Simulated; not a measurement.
# Al2GaSb3: further runs on a relaxed guess

The task, for Al2GaSb3: compute bands, density of states and charges, tighten the relaxation and compute its phonons.

Computed with an electronic-structure code (DFT PBE, scalar-relativistic, plane waves, PAW, unless a step's input says otherwise).

1 further run of the same task is left out (set aside as unsound or not needed). Runs told in other sessions of the task aren't counted.

**1. The structure to begin with**

Symmetry: I-4m2, No. 119, tetragonal system. Conventional cell: a = 4.400 Å, b = 4.400 Å, c = 18.660 Å, α = 90.00°, β = 90.00°, γ = 90.00°. Al (site symmetry 2mm) has 4 Sb at 2.69 to 2.70 Å in its first shell of neighbours. Ga (site symmetry -4m2) is surrounded by 4 Sb at 2.69 Å. Sb (site symmetry -4m2) has 4 Al at 2.70 Å in its first shell of neighbours. Sb (site symmetry 2mm) has 2 Ga at 2.69 Å and 2 Al at 2.69 Å in its first shell of neighbours.

As a file:

```cif
data_structure
_symmetry_space_group_name_H-M 'I-4m2'
_symmetry_Int_Tables_number 119
_cell_length_a 4.3999
_cell_length_b 4.3999
_cell_length_c 18.6599
_cell_angle_alpha 90.000
_cell_angle_beta 90.000
_cell_angle_gamma 90.000
_cell_volume 361.24
loop_
_atom_site_label
_atom_site_type_symbol
_atom_site_symmetry_multiplicity
_atom_site_Wyckoff_symbol
_atom_site_fract_x
_atom_site_fract_y
_atom_site_fract_z
_atom_site_occupancy
Al1 Al 4 e 0.50000 0.50000 0.16647 1
Ga1 Ga 2 a 0.00000 0.00000 0.00000 1
Sb1 Sb 2 d 0.50000 0.00000 0.25000 1
Sb2 Sb 4 f 0.00000 0.50000 0.41677 1
```

The cell was relaxed beforehand at this level, from a generated guess; it is a trial structure. At a tolerance of 0.02 Å it has space group I-4m2 (No. 119); it has 30.10 Å³/atom, an uncorrected energy of -0.17 eV/atom over the elements.

**2. Bands, states and charges**

The input, input.yaml:

```yaml
crystal:
  lattice:
    - [-2.1999589, 2.1999589, 9.3299394]
    - [2.1999589, -2.1999589, 9.3299394]
    - [2.1999589, 2.1999589, -9.3299394]
  atoms:
    - { symbol: Al, position: [0.666472, 0.666472, 0.0] }
    - { symbol: Al, position: [0.333528, 0.333528, 0.0] }
    - { symbol: Ga, position: [0.0, 0.0, 0.0] }
    - { symbol: Sb, position: [0.25, 0.75, 0.5] }
    - { symbol: Sb, position: [0.916767, 0.416767, 0.5] }
    - { symbol: Sb, position: [0.583233, 0.083233, 0.5] }
basis:
  ecutwfc: 420
kpoints:
  mp_grid: { grid: [10, 10, 10] }
  band_path:
    path:
      - [[0.0, 0.0, 0.0], [0.0, 0.0, 0.5], [0.25, 0.25, 0.25], [0.0, 0.5, 0.0], [0.0, 0.0, 0.0], [0.5, 0.5, -0.5], [0.26389989, 0.73610011, -0.26389989]]
      - [[-0.26389989, 0.26389989, 0.26389989], [0.0, 0.0, 0.0]]
      - [[0.0, 0.0, 0.5], [-0.02779979, 0.02779979, 0.5]]
      - [[0.5, 0.5, -0.02779979], [0.5, 0.5, -0.5]]
    npoints: 14
hamiltonian:
  xc: pbe
scf:
  occupations: { method: gaussian, width: 0.02 }
  n_extra_bands: 15
output:
  forces: true
  stress: true
  eigenvalues: true
  populations: true
  dos: { projected: true, de: 0.02, nscf_kmesh: { grid: [15, 15, 15] } }
  bader: true
```

Command:

```console
$ dft run input.yaml --threads 4 --pin off --max-ram 8192MiB --backend cpu --events-out ev --progress --plain --runs-dir out
```

Standard output:

```text
Warning: RAYON_NUM_THREADS=4 ignored (pool sized by the plan → 4); use --threads N
basis.fft_grid_basis auto: the FFT boxes are laid along the combinations [[1, 0, 1], [0, 1, 1], [0, 0, 1]] of the cell's own vectors, 4.400, 4.400 and 9.835 Å long. The dense box has 30×30×72 points. Along the cell's own vectors, as sized, it would have 72×72×72, 5.76 times as many. Of the 8 symmetry operations that the crystal satisfies within crystal.symmetry.tolerance (time reversal apart; of a slab, those that keep its plane) the dense box along the cell's own vectors carries 8, and the one as laid loses 6 of those. basis.fft_grid_basis: typed keeps the cell's own vectors: state it where this run's energies or levels are differenced outside the engine with another run's, or held beside a run that keeps those vectors.
scf.n_extra_bands = 15 over 32 filled bands (N_el = 64.0): the run solves 47 bands
Engine: dft, aarch64-unknown-linux-gnu
Pseudopotentials: kind: paw
Pseudopotential: Al, paw, valence charge 3, recommended cutoff 420 eV (normal), Al.paw
Pseudopotential: Ga, paw, valence charge 13, recommended cutoff 420 eV (normal), Ga.paw
Pseudopotential: Sb, paw, valence charge 15, recommended cutoff 420 eV (normal), Sb.paw
Functional definition: PBE
  parameter kappa = 0.804
  parameter beta = 0.06672455060314922
  exchange = pbe_x(kappa = kappa, mu = beta*pi^2/3)
  correlation = pbe_c(beta = beta)
Crystal: 6 atoms, lattice volume = 180.621 Å³
Basis set: ecut = 420 eV, 3591 PW (Γ), FFT grids on a1+a3, a2+a3, a3, exchange–correlation on 60×60×144 points (8 copies of the dense FFT grid, shifted against one another)
Bands: 47, of which v1, the nominal top of the filled ones, is band 32 counted from 1 (31 counted from 0)
Symmetry: 8 space group operations
Space group: I-4m2 (ITA 119), of the structure as read, at distance tolerance 5.7e-5 Å
k-points: 102 of 1000 (time reversal used)
Non-local potential: Al, projectors of the file, l = 0: 2, l = 1: 2, l = 2: 1
Non-local potential: Ga, projectors of the file, l = 0: 2, l = 1: 2, l = 2: 3, l = 3: 1
Non-local potential: Sb, projectors of the file, l = 0: 2, l = 1: 2, l = 2: 2, l = 3: 2
PAW form: soft (Blöchl's): semilocal exchange-correlation on the pseudo side does not see the compensation charge
PAW one-centre angular grid: Al, 110 points (default); XC on 64 Gauss nodes
PAW one-centre angular grid: Ga, 590 points (default); XC on 64 Gauss nodes
PAW one-centre angular grid: Sb, 590 points (default); XC on 64 Gauss nodes
Initial density: superposition of atomic densities (neutral atoms: chi_scale 0, normalization atom), corrected by the library's trained network
Initial wavefunctions: pseudopotential atomic-orbital guess
Functional: x = pbe(κ = 0.804, μ = 0.2195149727645171), c = pbe(β = 0.06672455060314922)
SCF iter   1: F=—  HF=-24312.505733 eV  |F-HF|=—  |Δ(HF+E_count)|=         —  Δρ=1.66e-3  dr2=1.03e-2  ethr=1.77e-3  ⟨swp⟩=6.9  Hψ=21714  notcnv=0  defer=264
preconditioner: auto → Resta (q_TF=auto, 2.295 Å⁻¹)  ε∞=2.7  [insulator: Δε(μ)=0.598 eV  Ē_g=12.264 eV  σ=0.020 eV  W_gap=1.00  n_scr=42 (ndim 8)  ℏωp=16.1 eV  f_vac=0.042  D(μ)=0.00/eV (n_scr^D=0)  ε∞_Penn≈2.7]
SCF iter   2: F=—  HF=-24312.502118 eV  |F-HF|=—  |Δ(HF+E_count)|=   3.62e-3  Δρ=1.01e-3  dr2=3.65e-3  ethr=1.60e-5  ⟨swp⟩=2.0  Hψ=9234  notcnv=0  defer=826
SCF iter   3: F=—  HF=-24312.502247 eV  |F-HF|=—  |Δ(HF+E_count)|=   1.29e-4  Δρ=6.36e-4  dr2=5.70e-4  ethr=5.71e-6  ⟨swp⟩=2.5  Hψ=7709  notcnv=0  defer=826
SCF iter   4: F=—  HF=-24312.501959 eV  |F-HF|=—  |Δ(HF+E_count)|=   2.88e-4  Δρ=2.20e-4  dr2=1.19e-4  ethr=8.91e-7  ⟨swp⟩=2.4  Hψ=7179  notcnv=0  defer=826
SCF iter   5: F=—  HF=-24312.501989 eV  |F-HF|=—  |Δ(HF+E_count)|=   3.02e-5  Δρ=1.08e-4  dr2=2.28e-5  ethr=1.86e-7  ⟨swp⟩=2.0  Hψ=7199  notcnv=0  defer=826
SCF iter   6: F=—  HF=-24312.502059 eV  |F-HF|=—  |Δ(HF+E_count)|=   6.99e-5  Δρ=3.14e-5  dr2=1.83e-6  ethr=3.56e-8  ⟨swp⟩=2.0  Hψ=5669  notcnv=0  defer=826
SCF iter   7: F=—  HF=-24312.502062 eV  |F-HF|=—  |Δ(HF+E_count)|=   2.59e-6  Δρ=1.29e-5  dr2=7.93e-7  ethr=2.87e-9  ⟨swp⟩=2.0  Hψ=7199  notcnv=0  defer=826
SCF iter   8: F=-24312.502062 eV  HF=-24312.502062 eV  |F-HF|=3.80e-8  |Δ(HF+E_count)|=   7.00e-8  Δρ=2.44e-6  dr2=1.40e-8  ethr=1.56e-10  ⟨swp⟩=12.3  Hψ=27193  notcnv=0
SCF 1 converged in 8 iterations: F = -24312.502062 eV  dr2 = 1.40e-8
NSCF: frozen V_eff on 130 k-points
NSCF: frozen V_eff on 288 k-points
SCF converged after 8 iterations
Free energy (F): -24312.502062 eV
Harris-Foulkes:  -24312.502062 eV  (|F-HF|=3.80e-8)
Internal energy: -24312.502062 eV  (E = F + TS)
E sigma→0 (E₀):  -24312.502062 eV
Fermi energy:    6.518908 eV
--- Per-component energies (eV) ---
  E_band       = -705.607234
  E_kinetic    = 779.654508
  E_local      = -8425.234547  (includes V_loc(G=0)·N_el)
  E_nonlocal   = 1535.287057
  E_hartree    = 3857.958097
  E_xc         = -560.911596
  E_vxc        = -400.846736  (∫ρ·V_xc dr)
  E_paw        = -16654.171970  (= ΣΔE_a)
  E_vpaw       = -1910.378178  (= ΣTr[D̂ρ^β])
  E_aug_tail   = -0.000125  (compensation charges beyond the density's cutoff)
  E_ewald      = -4845.083486
  E_smearing   = -0.000000  (= −TS)
  E_closure    = 0.000000  (closes the sum)
  Σ components = -24312.502062   (vs F -24312.502062, Δ=0.00e0)
--- Forces (eV/Å), atoms counted from 1 ---
  atom   1  Al    -0.00000000    -0.00000000     0.00161641
  atom   2  Al    -0.00000000    -0.00000000    -0.00161641
  atom   3  Ga    -0.00000000    -0.00000000    -0.00000000
  atom   4  Sb     0.00000000     0.00000000    -0.00000000
  atom   5  Sb     0.00000000     0.00000000    -0.00121150
  atom   6  Sb     0.00000000     0.00000000     0.00121150
  max |Σ_I F_I| component: 2.34e-17 eV/Å
--- Stress (GPa, compression-positive) ---
        0.003657      -0.000000       0.000000
       -0.000000       0.003657       0.000000
        0.000000       0.000000      -0.005175
  P = ⅓ Tr σ = 0.0007 GPa (0.007 kbar)
--- Band table (eV; the first three rows and the last of 102) ---
  k-point 0: bands = ["-22.1494", "-22.1490", "-22.1490", "-22.1486", "-22.1284", "-22.1284", "-22.1239", "-22.1226", "-22.1186", "-22.1183", "-22.0572", "-22.0546", "-22.0546", "-22.0405", "-22.0370", "-8.5235", "-8.4940", "-8.4940", "-8.4677", "-8.4609", "-4.5079", "-3.3214", "-3.1877", "1.3934", "1.9405", "4.3594", "4.3594", "4.4110", "4.4110", "6.2093", "6.2181", "6.2181", "6.8192", "7.5243", "7.6469", "8.4716", "8.5153", "9.2088", "9.2088", "9.2128", "12.3968", "12.6926", "12.6926", "13.0034", "13.0034", "13.6411", "13.9552"]
  k-point 1: bands = ["-22.1494", "-22.1489", "-22.1487", "-22.1481", "-22.1287", "-22.1284", "-22.1239", "-22.1228", "-22.1183", "-22.1180", "-22.0566", "-22.0547", "-22.0547", "-22.0403", "-22.0371", "-8.5216", "-8.4961", "-8.4940", "-8.4670", "-8.4616", "-4.3862", "-3.2477", "-3.1180", "1.2491", "1.7966", "3.9645", "4.0203", "4.4087", "4.4477", "4.9878", "5.8322", "5.8368", "7.8277", "8.2926", "8.3158", "8.9193", "8.9448", "8.9860", "9.7575", "9.7692", "11.3413", "11.4853", "12.6875", "12.8299", "12.9947", "13.0968", "14.3005"]
  k-point 2: bands = ["-22.1502", "-22.1486", "-22.1474", "-22.1469", "-22.1294", "-22.1283", "-22.1241", "-22.1233", "-22.1174", "-22.1172", "-22.0554", "-22.0549", "-22.0546", "-22.0397", "-22.0375", "-8.5176", "-8.5012", "-8.4931", "-8.4657", "-8.4635", "-4.0310", "-3.0491", "-2.9339", "0.9036", "1.4715", "3.3258", "3.3809", "3.5222", "4.5731", "4.6243", "5.1438", "5.1461", "8.0208", "8.9235", "9.4189", "9.4434", "9.7710", "9.8844", "10.4231", "10.4559", "10.9562", "10.9810", "12.1665", "12.4995", "12.6926", "13.9483", "14.0543"]
  k-point 101: bands = ["-22.1494", "-22.1490", "-22.1490", "-22.1485", "-22.1284", "-22.1284", "-22.1238", "-22.1226", "-22.1186", "-22.1183", "-22.0572", "-22.0546", "-22.0546", "-22.0405", "-22.0370", "-8.5235", "-8.4940", "-8.4940", "-8.4677", "-8.4609", "-4.2642", "-4.0650", "-2.5033", "0.4248", "3.7308", "4.0211", "4.0211", "4.2043", "5.3105", "5.3105", "5.4397", "5.4397", "7.4471", "7.5209", "8.1013", "8.4264", "9.0879", "9.2300", "10.4170", "10.4170", "10.6246", "10.6246", "12.2858", "12.3537", "13.9720", "14.0727", "14.1795"]
--- Löwdin populations: 6 sites ---
  site symbol       q [e]
     0     Al      2.9808
     1     Al      2.9808
     2     Ga     13.2597
     3     Sb     14.9804
     4     Sb     14.8273
     5     Sb     14.8273
  spilling = 0.002245 (of n_electrons = 64.000000)
--- Bader charges: 6 sites ---
  site symbol  charge [e]  shift [e]
     0     Al      1.6293     0.0029
     1     Al      1.6293     0.0029
     2     Ga      0.3448     0.0005
     3     Sb     -1.6290     0.0029
     4     Sb     -0.9872     0.0012
     5     Sb     -0.9872     0.0012
  estimated error of the sums over rays = 4.4e-4 e
```

Run time: 2 min. Hardware: 4 threads of Arm Neoverse V2, shared host; peak memory 1.6 GiB.

Site by site:

```tsv
atom	Löwdin electrons	Bader charge (e)	Bader volume (Å³)
Al1	2.98	+1.63	12.0
Al2	2.98	+1.63	12.0
Ga3	13.26	+0.34	22.0
Sb4	14.98	-1.63	48.4
Sb5	14.83	-0.99	43.1
Sb6	14.83	-0.99	43.1
```

From bands.tsv, the levels nearest the gap at the path's corners, in eV from the valence-band top:

```
point  band 29  band 30  band 31  band 32  band 33  band 34  band 35  band 36
    Γ    -1.81    -0.01     0.00     0.00     0.60     1.31     1.43     2.25
    X    -2.59    -2.59    -2.19    -2.19     1.25     1.31     2.68     2.87
    P    -2.44    -2.39    -2.34    -2.34     1.54     1.68     1.77     1.97
    N    -1.02    -0.99    -0.94    -0.91     0.86     2.07     2.24     3.72
    Γ    -1.81    -0.01     0.00     0.00     0.60     1.31     1.43     2.25
    M    -0.91    -0.91    -0.78    -0.78     1.23     1.30     1.88     2.21
    S    -1.30    -1.11    -0.94    -0.86     1.09     1.58     2.28     3.66
   S0    -1.30    -1.11    -0.94    -0.86     1.09     1.58     2.28     3.66
    Γ    -1.81    -0.01     0.00     0.00     0.60     1.31     1.43     2.25
    X    -2.59    -2.59    -2.19    -2.19     1.25     1.31     2.68     2.87
    R    -2.55    -2.55    -2.22    -2.21     1.31     1.36     2.68     2.85
    G    -2.55    -2.55    -2.22    -2.21     1.31     1.36     2.68     2.85
    M    -0.91    -0.91    -0.78    -0.78     1.23     1.30     1.88     2.21
```

Highest filled and lowest empty level along the path:

```
distance (1/Å)  highest filled (eV)  lowest empty (eV)
          0.00                 0.00               0.60
          0.29                -0.67               1.96
          0.58                -1.50               1.39
          0.87                -2.12               1.16
          1.03                -2.20               1.26
          1.08                -2.22               1.33
          1.13                -2.27               1.46
          1.18                -2.34               1.54
          1.38                -1.99               1.39
          1.59                -1.43               1.84
          1.79                -0.99               1.18
          2.00                -0.75               1.07
          2.21                -0.35               1.65
          2.42                -0.09               1.40
          2.63                 0.00               0.60
          2.72                -0.10               0.94
          2.82                -0.35               1.12
          2.91                -0.66               1.20
          3.06                -0.77               1.29
          3.25                -0.68               1.31
          3.44                -0.72               0.82
          3.64                -0.86               1.09
          3.80                -0.69               1.56
          4.01                -0.25               1.76
          4.23                -0.04               1.26
          4.39                -2.19               1.25
          4.41                -2.19               1.26
          4.42                -2.20               1.27
          4.44                -2.21               1.29
          4.51                -2.28               1.51
          4.79                -1.42               2.62
          5.06                -0.42               1.96
          5.33                -0.72               1.30
```

Counts of states by energy window (eV from the valence-band top), total and by projection:

| from | to | total | Al 3s | Al 3p | Ga 4s | Ga 4p | Sb 5s | Sb 5p |
| --- | --- | --- | --- | --- | --- | --- | --- | --- |
| -8 | -7 | 0.00 | 0.00 | 0.00 | 0.00 | 0.00 | 0.00 | 0.00 |
| -7 | -6 | 0.18 | 0.00 | 0.00 | 0.10 | 0.00 | 0.01 | 0.07 |
| -6 | -5 | 2.96 | 0.67 | 0.15 | 0.63 | 0.08 | 0.15 | 1.27 |
| -5 | -4 | 1.79 | 0.53 | 0.13 | 0.07 | 0.06 | 0.16 | 0.83 |
| -4 | -3 | 1.50 | 0.14 | 0.27 | 0.05 | 0.14 | 0.10 | 0.79 |
| -3 | -2 | 4.58 | 0.14 | 1.09 | 0.05 | 0.54 | 0.09 | 2.63 |
| -2 | -1 | 5.16 | 0.08 | 1.10 | 0.03 | 0.59 | 0.05 | 3.27 |
| -1 | 0 | 1.82 | 0.01 | 0.29 | 0.01 | 0.18 | 0.01 | 1.29 |
| 0 | 1 | 0.04 | 0.00 | 0.01 | 0.01 | 0.00 | 0.01 | 0.01 |
| 1 | 2 | 2.76 | 0.29 | 0.58 | 0.36 | 0.22 | 0.31 | 0.79 |
| 2 | 3 | 4.04 | 0.68 | 0.93 | 0.11 | 0.43 | 0.42 | 1.02 |
| 3 | 4 | 4.98 | 0.26 | 1.73 | 0.06 | 0.84 | 0.28 | 1.09 |
| 4 | 5 | 4.87 | 0.17 | 1.40 | 0.05 | 0.73 | 0.16 | 1.19 |
| 5 | 6 | 3.72 | 0.13 | 0.96 | 0.03 | 0.47 | 0.14 | 0.86 |

Below -8 eV lie 46 or so more states.

**3. The same system, input altered**

The input, input.yaml:

```yaml
crystal:
  lattice:
    - [-2.1999589, 2.1999589, 9.3299394]
    - [2.1999589, -2.1999589, 9.3299394]
    - [2.1999589, 2.1999589, -9.3299394]
  atoms:
    - { symbol: Al, position: [0.666472, 0.666472, 0.0] }
    - { symbol: Al, position: [0.333528, 0.333528, 0.0] }
    - { symbol: Ga, position: [0.0, 0.0, 0.0] }
    - { symbol: Sb, position: [0.25, 0.75, 0.5] }
    - { symbol: Sb, position: [0.916767, 0.416767, 0.5] }
    - { symbol: Sb, position: [0.583233, 0.083233, 0.5] }
basis:
  ecutwfc: 420
kpoints:
  mp_grid: { grid: [10, 10, 10] }
hamiltonian:
  xc: pbe
scf:
  occupations: { method: gaussian, width: 0.02 }
  max_iter: 80
output:
  forces: true
  eigenvalues: true
  stress: true
ecutwfc: 400
```

Command:

```console
$ dft run input.yaml --threads 4 --pin off --max-ram 8192MiB --backend cpu --events-out ev --progress --plain --runs-dir out
```

Standard output:

```text
Error: YAML parse error: error: line 26 column 1: unknown field `ecutwfc`, expected one of crystal, accuracy, basis, kpoints, hamiltonian, magnetization, projection, total_charge, correlation, batch, efield, external_charges, scf, relax, neb, saddle, md, ramp, phonons, dielectric, real_time, elastic, magnetic_configurations, gw, evaluate, workflow, output, checkpoint, execution
  --> <input>:26:1
   |
24 |   eigenvalues: true
25 |   stress: true
26 | ecutwfc: 400
   | ^ unknown field `ecutwfc`, expected one of crystal, accuracy, basis, kpoints, hamiltonian, magnetization, projection, total_charge, correlation, batch, efield, external_charges, scf, relax, neb, saddle, md, ramp, phonons, dielectric, real_time, elastic, magnetic_configurations, gw, evaluate, workflow, output, checkpoint, execution
```

It took 0.02 s on 4 threads of Arm Neoverse V2, shared host; peak memory 0.021 GiB.

**4. Reading the log**

Nothing was computed: the input was turned down at the start. Its message: «line 26 column 1: unknown field `ecutwfc`, expected one of crystal, accuracy, basis, kpoints, hamiltonian, magnetization, ...»

Look at the input: ecutwfc is 400. The key belongs to a different code's input format, or to another block.

The cure: delete ecutwfc.

[end of part 1 of 3]
